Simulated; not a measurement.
**GaHS2 (singlet): geometry optimisation**

The runs use an electronic-structure code, Gaussian basis; RKS PBE0/def2-TZVP.

**1. Starting geometry**

4 atoms, charge 0, spin multiplicity 1.

Atoms are counted from 1 here; the program's logs count them from 0.

Bond lengths: S1–Ga2 2.091 Å, Ga2–S3 2.254 Å, S3–H4 1.335 Å. Angles: S1–Ga2–S3 176.1°, Ga2–S3–H4 92.4°.

Coordinates:

```
S    -2.5235   -1.0698   -0.0074
Ga   -0.5308   -0.4365   -0.0009
S     1.6587    0.0986   -0.0037
H     1.3956    1.4077    0.0119
```

The start was built by rule and, where that kept it together, relaxed with GFN2-xTB. Sticks and bond lists go by distance. No spin-orbit coupling is included. 

**2. Relaxation**

in.yaml

```yaml
crystal:
  periodic: [false, false, false]
  atoms:
    - {symbol: S, position_ang: [-2.523530, -1.069830, -0.007370]}
    - {symbol: Ga, position_ang: [-0.530788, -0.436469, -0.000918]}
    - {symbol: S, position_ang: [1.658711, 0.098607, -0.003659]}
    - {symbol: H, position_ang: [1.395607, 1.407692, 0.011947]}
basis:
  gaussian: {orbitals: def2-TZVP}
hamiltonian: {xc: pbe0}
relax: {f_tol: 0.004, max_steps: 80}
```

The run is started by

```bash
dft run in.yaml --threads 1 --pin off --events-out ev --progress --plain --max-ram 2176MiB
```

Q: Estimate wall time and peak memory on 1 thread of Arm Neoverse V1, shared host.

About 44 s, with a peak of 0.27 GiB.
